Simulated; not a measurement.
**Zn2CdO3: further runs on a relaxed guess**

The task, for Zn2CdO3: compute bands, density of states and charges and locate the band edges and the effective masses.

Program: an electronic-structure code. Level of theory: DFT PBE, scalar-relativistic, plane waves, PAW. These are calculated values, not measurements.

### Step 1. The system as given

The structure is hexagonal, space group P6_3mc (No. 186). Conventional cell: a = 3.374 Å, b = 3.374 Å, c = 16.706 Å, α = 90.00°, β = 90.00°, γ = 120.00°. Zn (site symmetry 3m) has 4 O at 1.97 to 2.04 Å in its first shell of neighbours. Around Zn (site symmetry 3m) lie 4 O at 1.99 to 2.04 Å. Around Cd (site symmetry 3m) lie 4 O at 2.17 to 2.23 Å. O (site symmetry 3m) has 1 Zn at 1.97 Å and 3 Cd at 2.17 Å in its first shell of neighbours. O (site symmetry 3m) has 4 Zn at 1.99 to 2.04 Å in its first shell of neighbours. O (site symmetry 3m) has 3 Zn at 2.04 Å and 1 Cd at 2.23 Å in its first shell of neighbours.

Structure file:

```cif
data_structure
_symmetry_space_group_name_H-M 'P 1'
_symmetry_Int_Tables_number 1
_cell_length_a 3.3744
_cell_length_b 3.3744
_cell_length_c 16.7059
_cell_angle_alpha 90.000
_cell_angle_beta 90.000
_cell_angle_gamma 120.000
_cell_volume 164.74
loop_
_atom_site_label
_atom_site_type_symbol
_atom_site_fract_x
_atom_site_fract_y
_atom_site_fract_z
_atom_site_occupancy
Zn1 Zn 0.33333 0.66667 0.99524 1
Zn2 Zn 0.33333 0.66667 0.34019 1
Zn3 Zn 0.66667 0.33333 0.49524 1
Zn4 Zn 0.66667 0.33333 0.84019 1
Cd1 Cd 0.33333 0.66667 0.67038 1
Cd2 Cd 0.66667 0.33333 0.17038 1
O1 O 0.33333 0.66667 0.11315 1
O2 O 0.33333 0.66667 0.45920 1
O3 O 0.33333 0.66667 0.80394 1
O4 O 0.66667 0.33333 0.30394 1
O5 O 0.66667 0.33333 0.61315 1
O6 O 0.66667 0.33333 0.95920 1
```

The cell was relaxed beforehand at this level, from a generated guess; it needn't be the stable form of this composition. At a tolerance of 0.02 Å it has space group P6_3mc (No. 186); it has 13.73 Å³/atom, an uncorrected energy of -1.24 eV/atom over the elements.

### Step 2. Bands, states and charges

File input.yaml:

```yaml
crystal:
  lattice:
    - [3.3743992069, 0.0, 0.0]
    - [-1.6871996035, 2.9223154356, 0.0]
    - [0.0, 0.0, 16.7058904784]
  atoms:
    - { symbol: Zn, position: [0.3333333333, 0.6666666667, 0.9952416828] }
    - { symbol: Zn, position: [0.3333333333, 0.6666666667, 0.3401904614] }
    - { symbol: Zn, position: [0.6666666667, 0.3333333333, 0.4952416828] }
    - { symbol: Zn, position: [0.6666666667, 0.3333333333, 0.8401904614] }
    - { symbol: Cd, position: [0.3333333333, 0.6666666667, 0.6703833188] }
    - { symbol: Cd, position: [0.6666666667, 0.3333333333, 0.1703833188] }
    - { symbol: O, position: [0.3333333333, 0.6666666667, 0.1131491063] }
    - { symbol: O, position: [0.3333333333, 0.6666666667, 0.4591974309] }
    - { symbol: O, position: [0.3333333333, 0.6666666667, 0.8039379898] }
    - { symbol: O, position: [0.6666666667, 0.3333333333, 0.3039379898] }
    - { symbol: O, position: [0.6666666667, 0.3333333333, 0.6131491063] }
    - { symbol: O, position: [0.6666666667, 0.3333333333, 0.9591974309] }
basis:
  ecutwfc: 420
kpoints:
  mp_grid: { grid: [12, 12, 2] }
  band_path:
    path:
      - [[0.0, 0.0, 0.0], [0.5, 0.0, 0.0], [0.33333333, 0.33333333, 0.0], [0.0, 0.0, 0.0], [0.0, 0.0, 0.5], [0.5, 0.0, 0.5], [0.33333333, 0.33333333, 0.5], [0.0, 0.0, 0.5]]
      - [[0.5, 0.0, 0.5], [0.5, 0.0, 0.0]]
      - [[0.33333333, 0.33333333, 0.5], [0.33333333, 0.33333333, 0.0]]
    npoints: 10
hamiltonian:
  xc: pbe
scf:
  occupations: { method: gaussian, width: 0.01 }
  n_extra_bands: 30
output:
  forces: true
  stress: true
  eigenvalues: true
  populations: true
  dos: { projected: true, de: 0.02, nscf_kmesh: { grid: [15, 15, 3] } }
  bader: false
  write_density: true
  write_potential: true
  elf: true
  volumetric_format: npy
```

The run is started by

```
$ dft run input.yaml --threads 1 --pin off --max-ram 2560MiB --backend cpu --events-out ev --progress --plain --runs-dir out
```

The log of the run:

```text
Warning: RAYON_NUM_THREADS=1 ignored (pool sized by the plan → 1); use --threads N
scf.n_extra_bands = 30 over 62 filled bands (N_el = 124.0): the run solves 92 bands
Engine: dft, aarch64-unknown-linux-gnu
Pseudopotentials: kind: paw
Pseudopotential: Zn, paw, valence charge 12, recommended cutoff 420 eV (normal), Zn.paw
Pseudopotential: Cd, paw, valence charge 20, recommended cutoff 420 eV (normal), Cd.paw
Pseudopotential: O, paw, valence charge 6, recommended cutoff 420 eV (normal), O.paw
Functional definition: PBE
  parameter kappa = 0.804
  parameter beta = 0.06672455060314922
  exchange = pbe_x(kappa = kappa, mu = beta*pi^2/3)
  correlation = pbe_c(beta = beta)
Crystal: 12 atoms, lattice volume = 164.738 Å³
Basis set: ecut = 420 eV, 3247 PW (Γ), exchange–correlation on 48×48×240 points (8 copies of the dense FFT grid, shifted against one another)
Bands: 92, of which v1, the nominal top of the filled ones, is band 62 counted from 1 (61 counted from 0)
Symmetry: 12 space group operations
Space group: P63mc (ITA 186), of the structure as read, at distance tolerance 5.5e-5 Å
k-points: 38 of 288
Non-local potential: Zn, projectors of the file, l = 0: 2, l = 1: 2, l = 2: 3, l = 3: 1
Non-local potential: Cd, projectors of the file, l = 0: 3, l = 1: 2, l = 2: 2, l = 3: 1
Non-local potential: O, projectors of the file, l = 0: 2, l = 1: 2, l = 2: 1
PAW form: soft (Blöchl's): semilocal exchange-correlation on the pseudo side does not see the compensation charge
PAW one-centre angular grid: Zn, 590 points (default); XC on 64 Gauss nodes
PAW one-centre angular grid: Cd, 590 points (default); XC on 64 Gauss nodes
PAW one-centre angular grid: O, 110 points (default); XC on 64 Gauss nodes
Initial density: superposition of atomic densities (neutral atoms: chi_scale 0, normalization atom), corrected by the library's trained network
Initial wavefunctions: pseudopotential atomic-orbital guess
Functional: x = pbe(κ = 0.804, μ = 0.2195149727645171), c = pbe(β = 0.06672455060314922)
SCF iter   1: F=—  HF=-33189.769686 eV  |F-HF|=—  |Δ(HF+E_count)|=         —  Δρ=1.59e-3  dr2=8.85e-3  ethr=1.77e-3  ⟨swp⟩=6.0  Hψ=13787  notcnv=0  defer=289
preconditioner: auto → Resta (q_TF=auto, 2.602 Å⁻¹)  ε∞=4.5  [insulator: Δε(μ)=0.141 eV  Ē_g=16.078 eV  σ=0.010 eV  W_gap=1.00  n_scr=54 (ndim 8)  ℏωp=30.1 eV  f_vac=0.062  D(μ)=0.00/eV (n_scr^D=0)  ε∞_Penn≈4.5]
SCF iter   2: F=—  HF=-33189.771535 eV  |F-HF|=—  |Δ(HF+E_count)|=   1.85e-3  Δρ=8.09e-4  dr2=2.32e-3  ethr=7.14e-6  ⟨swp⟩=2.2  Hψ=6254  notcnv=0  defer=948
SCF iter   3: F=—  HF=-33189.771395 eV  |F-HF|=—  |Δ(HF+E_count)|=   1.40e-4  Δρ=4.35e-4  dr2=7.43e-4  ethr=1.87e-6  ⟨swp⟩=2.0  Hψ=4184  notcnv=0  defer=948
SCF iter   4: F=—  HF=-33189.771304 eV  |F-HF|=—  |Δ(HF+E_count)|=   9.06e-5  Δρ=1.51e-4  dr2=3.98e-5  ethr=5.99e-7  ⟨swp⟩=2.0  Hψ=4120  notcnv=0  defer=948
SCF iter   5: F=—  HF=-33189.771288 eV  |F-HF|=—  |Δ(HF+E_count)|=   1.68e-5  Δρ=1.03e-4  dr2=1.45e-5  ethr=3.21e-8  ⟨swp⟩=2.0  Hψ=4552  notcnv=0  defer=948
SCF iter   6: F=—  HF=-33189.771285 eV  |F-HF|=—  |Δ(HF+E_count)|=   2.62e-6  Δρ=3.61e-5  dr2=2.04e-6  ethr=1.17e-8  ⟨swp⟩=2.0  Hψ=4600  notcnv=0  defer=948
SCF iter   7: F=—  HF=-33189.771285 eV  |F-HF|=—  |Δ(HF+E_count)|=   3.66e-7  Δρ=1.11e-5  dr2=2.06e-7  ethr=1.64e-9  ⟨swp⟩=2.0  Hψ=3947  notcnv=0  defer=948
SCF iter   8: F=-33189.771286 eV  HF=-33189.771286 eV  |F-HF|=1.32e-8  |Δ(HF+E_count)|=   2.48e-7  Δρ=5.21e-6  dr2=3.47e-8  ethr=8.06e-11  ⟨swp⟩=14.7  Hψ=25936  notcnv=0
SCF 1 converged in 8 iterations: F = -33189.771286 eV  dr2 = 3.47e-8
NSCF: frozen V_eff on 93 k-points
NSCF: frozen V_eff on 54 k-points
SCF converged after 8 iterations
Free energy (F): -33189.771286 eV
Harris-Foulkes:  -33189.771286 eV  (|F-HF|=1.32e-8)
Internal energy: -33189.771286 eV  (E = F + TS)
E sigma→0 (E₀):  -33189.771286 eV
Fermi energy:    7.603299 eV
--- Per-component energies (eV) ---
  E_band       = -804.324707
  E_kinetic    = 2576.031171
  E_local      = -15707.935444  (includes V_loc(G=0)·N_el)
  E_nonlocal   = 2836.749140
  E_hartree    = 6806.404581
  E_xc         = -1337.313335
  E_vxc        = -1206.365473  (∫ρ·V_xc dr)
  E_paw        = -16446.339451  (= ΣΔE_a)
  E_vpaw       = -2915.633421  (= ΣTr[D̂ρ^β])
  E_aug_tail   = 0.012971  (compensation charges beyond the density's cutoff)
  E_ewald      = -11917.380917
  E_smearing   = -0.000000  (= −TS)
  E_closure    = 0.000000  (closes the sum)
  Σ components = -33189.771286   (vs F -33189.771286, Δ=0.00e0)
--- Forces (eV/Å), atoms counted from 1 ---
  atom   1  Zn    -0.00000000    -0.00000000     0.00534232
  atom   2  Zn    -0.00000000    -0.00000000     0.00489229
  atom   3  Zn     0.00000000     0.00000000     0.00534232
  atom   4  Zn     0.00000000     0.00000000     0.00489229
  atom   5  Cd     0.00000000    -0.00000000     0.00153203
  atom   6  Cd    -0.00000000     0.00000000     0.00153203
  atom   7  O      0.00000000     0.00000000    -0.00739322
  atom   8  O      0.00000000     0.00000000    -0.00319807
  atom   9  O      0.00000000    -0.00000000    -0.00121500
  atom  10  O     -0.00000000     0.00000000    -0.00121500
  atom  11  O     -0.00000000    -0.00000000    -0.00739322
  atom  12  O     -0.00000000     0.00000000    -0.00319807
  max |Σ_I F_I| component: 7.93e-5 eV/Å
--- Stress (GPa, compression-positive) ---
        0.005668      -0.000000       0.000000
       -0.000000       0.005668       0.000000
        0.000000       0.000000      -0.009393
  P = ⅓ Tr σ = 0.0006 GPa (0.006 kbar)
--- Band table (eV; the first three rows and the last of 38) ---
  k-point 0: bands = ["-92.7862", "-92.7862", "-53.8932", "-53.8932", "-53.8932", "-53.8932", "-53.8501", "-53.8501", "-9.9530", "-9.9102", "-9.6718", "-9.5813", "-9.3571", "-9.3098", "0.4325", "0.4329", "0.4828", "0.4828", "0.4831", "0.4831", "1.2125", "1.2125", "1.2138", "1.2138", "1.9889", "2.0084", "2.1004", "2.1004", "2.1055", "2.1055", "2.1216", "2.2471", "2.2471", "2.2476", "2.2476", "2.4861", "3.0125", "3.0125", "3.0142", "3.0142", "3.1285", "3.2087", "3.2087", "3.2100", "3.2100", "4.1654", "4.4773", "5.8651", "5.9785", "6.6862", "6.6862", "6.7801", "6.7801", "7.0029", "7.0029", "7.1781", "7.1781", "7.3312", "7.4405", "7.4405", "7.5224", "7.5224", "7.6838", "9.0571", "9.6754", "11.1643", "11.3219", "12.2121", "14.7804", "15.2274", "16.5520", "17.9988", "18.7773", "19.6961", "19.6961", "19.7225", "19.7225", "20.2441", "20.2441", "20.3196", "20.3196", "20.7143", "21.3678", "21.3678", "21.5293", "21.5293", "23.0383", "23.5978", "24.0727", "24.9969", "24.9969", "25.1049"]
  k-point 1: bands = ["-92.7862", "-92.7862", "-53.8932", "-53.8932", "-53.8932", "-53.8932", "-53.8500", "-53.8500", "-9.9339", "-9.9339", "-9.6271", "-9.6271", "-9.3306", "-9.3306", "0.4327", "0.4327", "0.4829", "0.4829", "0.4829", "0.4829", "1.2131", "1.2131", "1.2131", "1.2131", "1.9968", "1.9968", "2.1029", "2.1029", "2.1029", "2.1029", "2.2473", "2.2473", "2.2473", "2.2473", "2.2635", "2.2635", "3.0133", "3.0133", "3.0133", "3.0133", "3.2093", "3.2093", "3.2093", "3.2093", "3.5559", "3.5559", "5.1398", "5.1398", "6.6885", "6.6885", "6.7242", "6.7242", "6.7242", "6.7242", "7.0926", "7.0926", "7.0926", "7.0926", "7.4881", "7.4881", "7.4881", "7.4881", "8.3816", "8.3816", "10.3724", "10.3724", "11.9317", "11.9317", "14.9751", "14.9751", "17.1103", "17.1103", "19.7092", "19.7092", "19.7092", "19.7092", "19.8837", "19.8837", "20.2796", "20.2796", "20.2796", "20.2796", "21.4498", "21.4498", "21.4498", "21.4498", "23.2996", "23.2996", "24.5341", "24.5341", "25.2092", "25.2092"]
  k-point 2: bands = ["-92.7862", "-92.7862", "-53.8939", "-53.8939", "-53.8934", "-53.8934", "-53.8500", "-53.8500", "-9.9239", "-9.8827", "-9.6495", "-9.5629", "-9.3432", "-9.2983", "0.4531", "0.4546", "0.4973", "0.4981", "0.5159", "0.5162", "1.1835", "1.1853", "1.2098", "1.2109", "2.0082", "2.0127", "2.0888", "2.0907", "2.1236", "2.1279", "2.1526", "2.2394", "2.2515", "2.2702", "2.2712", "2.5317", "3.0129", "3.0145", "3.0149", "3.0217", "3.1217", "3.2025", "3.2085", "3.2093", "3.2285", "4.2036", "4.4932", "5.8143", "5.8963", "6.4770", "6.5468", "6.6065", "6.7050", "6.7470", "6.9404", "6.9957", "7.0807", "7.1237", "7.2529", "7.3443", "7.4033", "7.4882", "8.3117", "9.2217", "9.9603", "11.3442", "11.5690", "12.4635", "14.8562", "15.3546", "16.5203", "18.0378", "18.5640", "19.0765", "19.2611", "19.7038", "19.7460", "19.7933", "19.8746", "20.2646", "20.4188", "20.4570", "20.7960", "21.0560", "21.2401", "21.4899", "22.8879", "23.8314", "24.1898", "24.5614", "24.8788", "24.8918"]
  k-point 37: bands = ["-92.7856", "-92.7856", "-53.9011", "-53.9011", "-53.9004", "-53.9004", "-53.8488", "-53.8488", "-9.3888", "-9.3888", "-9.2807", "-9.2807", "-9.1714", "-9.1714", "0.5531", "0.5531", "0.8774", "0.8774", "1.0784", "1.0784", "1.1323", "1.1323", "1.3988", "1.3988", "2.2155", "2.2155", "2.3196", "2.3196", "2.4399", "2.4399", "2.6514", "2.6514", "2.8367", "2.8367", "2.9198", "2.9198", "2.9409", "2.9409", "3.1634", "3.1634", "3.2036", "3.2036", "3.3354", "3.3354", "3.7633", "3.7633", "3.9584", "3.9584", "4.1734", "4.1734", "4.4610", "4.4610", "5.1108", "5.1108", "5.7544", "5.7544", "6.0221", "6.0221", "6.0435", "6.0435", "6.3648", "6.3648", "13.9690", "13.9690", "14.0401", "14.0401", "14.1110", "14.1110", "15.0523", "15.0523", "15.3048", "15.3048", "15.5610", "15.5610", "15.7099", "15.7099", "17.1545", "17.1545", "17.5360", "17.5360", "19.7917", "19.7917", "20.5010", "20.5010", "20.8908", "20.8908", "22.2209", "22.2209", "22.3378", "22.3378", "25.6335", "25.6335"]
--- Löwdin populations: 12 sites ---
  site symbol       q [e]
     0     Zn     10.5807
     1     Zn     10.5979
     2     Zn     10.5807
     3     Zn     10.5979
     4     Cd     18.6240
     5     Cd     18.6240
     6      O      7.2136
     7      O      7.2297
     8      O      7.2063
     9      O      7.2063
    10      O      7.2136
    11      O      7.2297
  spilling = 0.008835 (of n_electrons = 124.000000)
```

Run time: 4.3 min. Hardware: 1 thread of Arm Neoverse V2, shared host; peak memory 1 GiB.

By site:

```csv
atom,Löwdin electrons
Zn1,10.58
Zn2,10.60
Zn3,10.58
Zn4,10.60
Cd5,18.62
Cd6,18.62
O7,7.21
O8,7.23
O9,7.21
O10,7.21
O11,7.21
O12,7.23
```

The Löwdin counts miss 1.10 of the 124 electrons, which the atomic orbitals do not span, so they are no charges.

From bands.tsv, the levels nearest the gap at the path's corners, in eV from the valence-band top:

```
point  band 59  band 60  band 61  band 62  band 63  band 64  band 65  band 66
    Γ    -0.08    -0.08     0.00     0.00     0.16     1.53     2.15     3.64
    M    -1.18    -1.03    -0.73    -0.61     4.56     4.77     4.93     5.33
    K    -1.35    -1.35    -1.24    -1.24     6.45     6.45     6.51     6.53
    Γ    -0.08    -0.08     0.00     0.00     0.16     1.53     2.15     3.64
    A    -0.03    -0.03    -0.03    -0.03     0.86     0.86     2.85     2.85
    L    -1.13    -1.13    -0.66    -0.66     4.67     4.67     5.10     5.10
    H    -1.48    -1.48    -1.16    -1.16     6.45     6.45     6.52     6.52
    A    -0.03    -0.03    -0.03    -0.03     0.86     0.86     2.85     2.85
    L    -1.13    -1.13    -0.66    -0.66     4.67     4.67     5.10     5.10
    M    -1.18    -1.03    -0.73    -0.61     4.56     4.77     4.93     5.33
    H    -1.48    -1.48    -1.16    -1.16     6.45     6.45     6.52     6.52
    K    -1.35    -1.35    -1.24    -1.24     6.45     6.45     6.51     6.53
```

Highest filled and lowest empty level along the path:

```
distance (1/Å)  highest filled (eV)  lowest empty (eV)
          0.00                 0.00               0.16
          0.43                -0.19               1.89
          0.86                -0.54               3.90
          1.20                -0.67               4.68
          1.45                -1.03               5.46
          1.70                -1.24               6.45
          2.19                -0.69               3.56
          2.69                -0.07               1.08
          2.97                 0.00               0.23
          3.05                -0.01               0.52
          3.13                -0.03               0.86
          3.56                -0.23               2.06
          3.99                -0.59               3.93
          4.32                -0.73               4.78
          4.57                -1.07               5.52
          4.82                -1.16               6.45
          5.32                -0.72               3.57
          5.81                -0.11               1.39
          6.08                -0.65               4.65
          6.16                -0.62               4.59
          6.23                -0.61               4.56
          6.29                -1.16               6.45
          6.36                -1.20               6.45
          6.44                -1.24               6.45
```

States per cell in windows of 1 eV, from dos.tsv and pdos.tsv (zero at the valence-band top):

```
from  to  total  Zn 3d  Cd 4d  O 2p
  -7  -6  17.68   0.39  15.51  1.50
  -6  -5  17.41  12.00   0.50  4.23
  -5  -4  22.88  19.92   0.51  1.99
  -4  -3   7.75   2.77   0.27  3.53
  -3  -2   7.64   1.71   0.27  4.71
  -2  -1  12.05   1.86   0.40  9.09
  -1   0   8.23   1.04   0.41  6.55
   0   1   0.09   0.00   0.00  0.05
   1   2   0.43   0.01   0.00  0.15
   2   3   0.89   0.01   0.00  0.27
   3   4   1.51   0.00   0.00  0.36
   4   5   2.52   0.00   0.01  0.48
   5   6   3.04   0.00   0.01  0.44
```

A further 30 or so states lie below the table's range.

Density in a lattice plane of the grid's cell (edges 3.37 and 16.71 Å, at 0.333 of the third edge), which holds Zn and Cd and O.

Ten even steps from ' ' (0.02 e/Å³) to '@' (35.90 e/Å³):
```
        ..  
            
        ##  
            
            
            
            
        ..  
            
        @@  
            
            
            
        ..  
            
        ::  
      ..==..
            
            
            
```
Columns run along the first of these edges and rows up along the second, over one cell in 6 and 20 even steps from the bottom left corner. Atoms in the plane (fractional): Zn at (0.67, 0.50), Zn at (0.67, 0.84), Cd at (0.67, 0.17), O at (0.67, 0.30), O at (0.67, 0.61), O at (0.67, 0.96).

ELF in the same plane.

Ten even steps from ' ' (0.00) to '@' (0.81):
```
--..--@@++@@
..  ..::--::
..--..      
--**--......
......      
..::........
..::..##@@##
--  --@@**@@
      ::::::
..--..      
--**--......
......      
..::..**@@**
--..--@@==@@
..  ..==++==
..  ..++##++
..--..++%%++
--**--..::..
  ..        
..::..##@@%%
```
Columns run along the first of these edges and rows up along the second, over one cell in 6 and 20 even steps from the bottom left corner. Atoms in the plane (fractional): Zn at (0.67, 0.50), Zn at (0.67, 0.84), Cd at (0.67, 0.17), O at (0.67, 0.30), O at (0.67, 0.61), O at (0.67, 0.96).

Both are smooth fields of the valence electrons: close to the nuclei they are not physical.

Maxima of ELF outside the ion cores: 0.83 in the shell around O, 0.6 Å from O.

### Step 3. Seeking the band edges over the whole zone

Edit input.yaml of step 2 so:

```diff
@@ -22,8 +22,3 @@
   mp_grid: { grid: [12, 12, 2] }
-  band_path:
-    path:
-      - [[0.0, 0.0, 0.0], [0.5, 0.0, 0.0], [0.33333333, 0.33333333, 0.0], [0.0, 0.0, 0.0], [0.0, 0.0, 0.5], [0.5, 0.0, 0.5], [0.33333333, 0.33333333, 0.5], [0.0, 0.0, 0.5]]
-      - [[0.5, 0.0, 0.5], [0.5, 0.0, 0.0]]
-      - [[0.33333333, 0.33333333, 0.5], [0.33333333, 0.33333333, 0.0]]
-    npoints: 10
+  band_path: { path: [VBM, CBM], npoints: 2 }
 hamiltonian:
@@ -32,13 +27,11 @@
   occupations: { method: gaussian, width: 0.01 }
-  n_extra_bands: 30
 output:
-  forces: true
-  stress: true
+  forces: false
+  stress: false
   eigenvalues: true
-  populations: true
-  dos: { projected: true, de: 0.02, nscf_kmesh: { grid: [15, 15, 3] } }
-  bader: false
-  write_density: true
-  write_potential: true
-  elf: true
-  volumetric_format: npy
+checkpoint:
+  read: start.run
+  write: ck
+  compress: false
+  write_wavefunctions: false
+  write_every: 100000
```

The run is started by

```
$ dft run input.yaml --threads 1 --pin off --max-ram 2560MiB --backend cpu --events-out ev --progress --plain --runs-dir out
```

The log of the run, shortened:

```text
[...]
SCF converged after 2 iterations
Free energy (F): -33189.771466 eV
[...]
E sigma→0 (E₀):  -33189.771466 eV
Fermi energy:    7.603276 eV
[...]
--- Band table (eV; the first three rows and the last of 38) ---
[...]
```

Run time: 93 s. Hardware: 1 thread of Arm Neoverse V2, shared host; peak memory 0.55 GiB.

start.run is the saved state of the run that this one goes on from.

[end of part 1 of 2]
